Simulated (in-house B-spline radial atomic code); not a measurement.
**Cn⁵⁵⁺: excited configurations in jj coupling**

Aim: the energies of several excited configurations of Cn⁵⁵⁺ above a reference configuration, each from its own self-consistent run.

Method: Dirac-Hartree-Fock, average of configuration, Fermi nucleus, basis-set limit. Code: in-house B-spline radial atomic code version 1.

**1. The atom as given**

* element: copernicium (Z = 112)
* charge: +55
* electrons: 57
* configuration: 1s2 2s2 2p6 3s2 3p6 3d10 4s2 4p6 4d10 4f-6 4f+5
* Hamiltonian: Dirac-Coulomb
* nucleus: Fermi, rms radius 6.072 fm

In configurations, a minus sign after the shell means j = l − 1/2 and a plus sign j = l + 1/2; the count of electrons follows.

The configuration is taken from the isoelectronic series, and need not be the lowest at this charge.

The run's settings:

```ini
Z = 112
electrons = 57.0
configuration = 1s2 2s2 2p6 3s2 3p6 3d10 4s2 4p6 4d10 4f-6 4f+5
hamiltonian = dirac
method = hf
spin_polarised = False
nucleus = fermi
rms_radius = 6.071585889341805
mass_number = 285
atomic_mass = 285.177227
speed_of_light = 137.035999084
```

From the earlier run of the reference: total energy -45325.800963 hartree. Levels, eight at most:

```csv
orbital,occupation,energy (eV),<r> (bohr)
3d5/2,6,-8699.11,0.1101
4s1/2,2,-5400.91,0.2248
4p1/2,2,-5159.51,0.2199
4p3/2,4,-4346.02,0.2580
4d3/2,4,-3975.43,0.2475
4d5/2,6,-3829.80,0.2577
4f5/2,6,-3364.90,0.2336
4f7/2,5,-3319.70,0.2383
```

**2. 1s2 2s2 2p6 3s2 3p6 3d10 4s2 4p6 4d-4 4d+5 4f-3 4f+8 7d-1**

The settings differ from step 1 so:

```diff
@@ -2,3 +2,3 @@
 electrons = 57.0
-configuration = 1s2 2s2 2p6 3s2 3p6 3d10 4s2 4p6 4d10 4f-6 4f+5
+configuration = 1s2 2s2 2p6 3s2 3p6 3d10 4s2 4p6 4d-4 4d+5 4f-3 4f+8 7d-1
 hamiltonian = dirac
```

The program writes no log. Results of the run, from its result record (rounded, main fields):

```text
{
  "status": "converged",
  "iterations": 8,
  "energy [hartree]": {"total": -45218.8759721, "kinetic": 65170.739402, "nuclear": -119959.116951, "coulomb": 10131.043706, "exact_exchange": -561.542128671},
  "breit [hartree]": {"gaunt": 86.51495, "retardation": -8.646681, "frequency_dependence": -2.533533},
  "qed [hartree]": {"uehling": -30.86488, "wichmann_kroll": 1.950388},
  "recoil [hartree]": 0.0430896,
  "orbitals [hartree, bohr; first row names the columns]": [
    ["name", "occ", "eps", "<r>"],
    ["1s1/2", 2.0, -7168.5341, 0.0098224],
    ["2s1/2", 2.0, -1541.1612, 0.040246],
    ["2p1/2", 2.0, -1502.373, 0.031254],
    ["2p3/2", 4.0, -1103.1878, 0.04459],
    ["3s1/2", 2.0, -484.29454, 0.10634],
    ["3p1/2", 2.0, -465.69816, 0.098296],
    ["3p3/2", 4.0, -367.81962, 0.12162],
    ["3d3/2", 4.0, -339.22518, 0.10361],
    ["3d5/2", 6.0, -322.79215, 0.1102],
    ["4s1/2", 2.0, -200.65853, 0.2243],
    ["4p1/2", 2.0, -191.57295, 0.21939],
    ["4p3/2", 4.0, -161.74369, 0.25706],
    ["4d3/2", 4.0, -147.72393, 0.2467],
    ["4d5/2", 5.0, -143.1441, 0.25617],
    ["4f5/2", 3.0, -125.68978, 0.2324],
    ["4f7/2", 8.0, -124.24464, 0.23671],
    ["7d3/2", 1.0, -38.488306, 1.0426]
  ],
  "sum_r [bohr^k]": {"-1": 1071.951, "1": 10.12912, "2": 3.362638},
  "energy_minus_base [hartree]": 106.924991
}
```

Run time: 1.1 s. Hardware: 1 thread, shared host.

energy_minus_base is the energy less that of the reference run.

**3. Configuration 1s2 2s2 2p6 3s2 3p6 3d10 4s2 4p6 4d10 4f-3 4f+7 5d+1**

The settings differ from step 2 so:

```diff
@@ -2,3 +2,3 @@
 electrons = 57.0
-configuration = 1s2 2s2 2p6 3s2 3p6 3d10 4s2 4p6 4d-4 4d+5 4f-3 4f+8 7d-1
+configuration = 1s2 2s2 2p6 3s2 3p6 3d10 4s2 4p6 4d10 4f-3 4f+7 5d+1
 hamiltonian = dirac
```

Results of the run:

```text
{
  "status": "converged",
  "iterations": 8,
  "energy [hartree]": {"total": -45280.0557385, "kinetic": 65233.5769411, "nuclear": -120142.670778, "coulomb": 10192.0448365, "exact_exchange": -563.006738317},
  "breit [hartree]": {"gaunt": 86.65833, "retardation": -8.674182, "frequency_dependence": -2.537442},
  "qed [hartree]": {"uehling": -30.86255, "wichmann_kroll": 1.950243},
  "recoil [hartree]": 0.04311613,
  "orbitals [hartree, bohr; first row names the columns]": [
    ["name", "occ", "eps", "<r>"],
    ["1s1/2", 2.0, -7166.8756, 0.0098224],
    ["2s1/2", 2.0, -1539.6344, 0.040251],
    ["2p1/2", 2.0, -1500.7559, 0.031257],
    ["2p3/2", 4.0, -1101.7394, 0.044599],
    ["3s1/2", 2.0, -483.23007, 0.10637],
    ["3p1/2", 2.0, -464.59587, 0.098338],
    ["3p3/2", 4.0, -366.78179, 0.12167],
    ["3d3/2", 4.0, -338.12271, 0.10368],
    ["3d5/2", 6.0, -321.7255, 0.1101],
    ["4s1/2", 2.0, -199.79584, 0.22434],
    ["4p1/2", 2.0, -190.65172, 0.21943],
    ["4p3/2", 4.0, -160.94846, 0.25711],
    ["4d3/2", 4.0, -146.78392, 0.2468],
    ["4d5/2", 6.0, -142.15422, 0.25643],
    ["4f5/2", 3.0, -124.80105, 0.23243],
    ["4f7/2", 7.0, -123.43118, 0.23683],
    ["5d5/2", 1.0, -80.733987, 0.4747]
  ],
  "sum_r [bohr^k]": {"-1": 1073.589, "1": 9.584116, "2": 2.410782},
  "energy_minus_base [hartree]": 45.7452242
}
```

Wall time 1.1 s (1 thread, shared host).

**4. 1s2 2s2 2p6 3s2 3p6 3d10 4s2 4p6 4d10 4f-4 4f+6 5p+1**

The settings differ from step 3 so:

```diff
@@ -2,3 +2,3 @@
 electrons = 57.0
-configuration = 1s2 2s2 2p6 3s2 3p6 3d10 4s2 4p6 4d10 4f-3 4f+7 5d+1
+configuration = 1s2 2s2 2p6 3s2 3p6 3d10 4s2 4p6 4d10 4f-4 4f+6 5p+1
 hamiltonian = dirac
```

Results of the run:

```text
{
  "status": "converged",
  "iterations": 8,
  "energy [hartree]": {"total": -45289.7420251, "kinetic": 65251.3150457, "nuclear": -120175.263931, "coulomb": 10196.3591795, "exact_exchange": -562.152319384},
  "breit [hartree]": {"gaunt": 86.74168, "retardation": -8.683814, "frequency_dependence": -2.550899},
  "qed [hartree]": {"uehling": -30.86246, "wichmann_kroll": 1.950278},
  "recoil [hartree]": 0.04316443,
  "orbitals [hartree, bohr; first row names the columns]": [
    ["name", "occ", "eps", "<r>"],
    ["1s1/2", 2.0, -7166.619, 0.0098225],
    ["2s1/2", 2.0, -1539.4955, 0.040252],
    ["2p1/2", 2.0, -1500.5896, 0.031258],
    ["2p3/2", 4.0, -1101.6067, 0.044599],
    ["3s1/2", 2.0, -483.1418, 0.10637],
    ["3p1/2", 2.0, -464.55599, 0.098354],
    ["3p3/2", 4.0, -366.65908, 0.12165],
    ["3d3/2", 4.0, -338.16555, 0.10373],
    ["3d5/2", 6.0, -321.52374, 0.11008],
    ["4s1/2", 2.0, -199.74868, 0.22433],
    ["4p1/2", 2.0, -190.69466, 0.21943],
    ["4p3/2", 4.0, -160.87672, 0.25713],
    ["4d3/2", 4.0, -146.90014, 0.24673],
    ["4d5/2", 6.0, -141.965, 0.25659],
    ["4f5/2", 4.0, -124.80352, 0.23244],
    ["4f7/2", 6.0, -123.31086, 0.23693],
    ["5p3/2", 1.0, -89.000251, 0.46143]
  ],
  "sum_r [bohr^k]": {"-1": 1073.88, "1": 9.567721, "2": 2.393661},
  "energy_minus_base [hartree]": 36.0589376
}
```

It took 1.1 s on 1 thread, shared host.

**5. 1s2 2s2 2p6 3s2 3p6 3d10 4s2 4p6 4d-3 4d+6 4f-6 4f+5 8g+1**

The settings differ from step 4 so:

```diff
@@ -2,3 +2,3 @@
 electrons = 57.0
-configuration = 1s2 2s2 2p6 3s2 3p6 3d10 4s2 4p6 4d10 4f-4 4f+6 5p+1
+configuration = 1s2 2s2 2p6 3s2 3p6 3d10 4s2 4p6 4d-3 4d+6 4f-6 4f+5 8g+1
 hamiltonian = dirac
```

Results of the run:

```text
{
  "status": "converged",
  "iterations": 8,
  "energy [hartree]": {"total": -45205.184036, "kinetic": 65153.2649511, "nuclear": -119912.487881, "coulomb": 10114.6558261, "exact_exchange": -560.616932378},
  "breit [hartree]": {"gaunt": 86.51891, "retardation": -8.642549, "frequency_dependence": -2.534868},
  "qed [hartree]": {"uehling": -30.86525, "wichmann_kroll": 1.950406},
  "recoil [hartree]": 0.0430758,
  "orbitals [hartree, bohr; first row names the columns]": [
    ["name", "occ", "eps", "<r>"],
    ["1s1/2", 2.0, -7168.9519, 0.0098224],
    ["2s1/2", 2.0, -1541.5063, 0.040245],
    ["2p1/2", 2.0, -1502.6702, 0.031251],
    ["2p3/2", 4.0, -1103.57, 0.044587],
    ["3s1/2", 2.0, -484.54882, 0.10633],
    ["3p1/2", 2.0, -466.10142, 0.098338],
    ["3p3/2", 4.0, -367.95798, 0.1216],
    ["3d3/2", 4.0, -339.75804, 0.10387],
    ["3d5/2", 6.0, -322.82806, 0.10998],
    ["4s1/2", 2.0, -200.92361, 0.22431],
    ["4p1/2", 2.0, -191.8615, 0.21932],
    ["4p3/2", 4.0, -162.02648, 0.25708],
    ["4d3/2", 3.0, -148.47251, 0.24628],
    ["4d5/2", 6.0, -143.10934, 0.2565],
    ["4f5/2", 6.0, -125.99002, 0.23222],
    ["4f7/2", 5.0, -124.48671, 0.23688],
    ["8g9/2", 1.0, -25.352093, 1.4728]
  ],
  "sum_r [bohr^k]": {"-1": 1071.534, "1": 10.5561, "2": 4.600672},
  "energy_minus_base [hartree]": 120.616927
}
```

It took 1.3 s on 1 thread, shared host.

**6. The excitation energies**

| net move | configuration | energy above the reference (eV) | largest <r> (bohr) |
| --- | --- | --- | --- |
| 2×4f5/2 → 4f7/2, 5p3/2 | 1s2 2s2 2p6 3s2 3p6 3d10 4s2 4p6 4d10 4f-4 4f+6 5p+1 | 981.21 | 0.461 |
| 3×4f5/2 → 2×4f7/2, 5d5/2 | 1s2 2s2 2p6 3s2 3p6 3d10 4s2 4p6 4d10 4f-3 4f+7 5d+1 | 1244.79 | 0.475 |
| 4d5/2, 3×4f5/2 → 3×4f7/2, 7d3/2 | 1s2 2s2 2p6 3s2 3p6 3d10 4s2 4p6 4d-4 4d+5 4f-3 4f+8 7d-1 | 2909.58 | 1.04 |
| 4d3/2 → 8g9/2 | 1s2 2s2 2p6 3s2 3p6 3d10 4s2 4p6 4d-3 4d+6 4f-6 4f+5 8g+1 | 3282.15 | 1.47 |

What this shows: At the bottom stands 2×4f5/2 → 4f7/2, 5p3/2 (981.21 eV), at the top 4d3/2 → 8g9/2 (3282.15 eV). These are averages over configurations, without correlation, not spectroscopic levels.
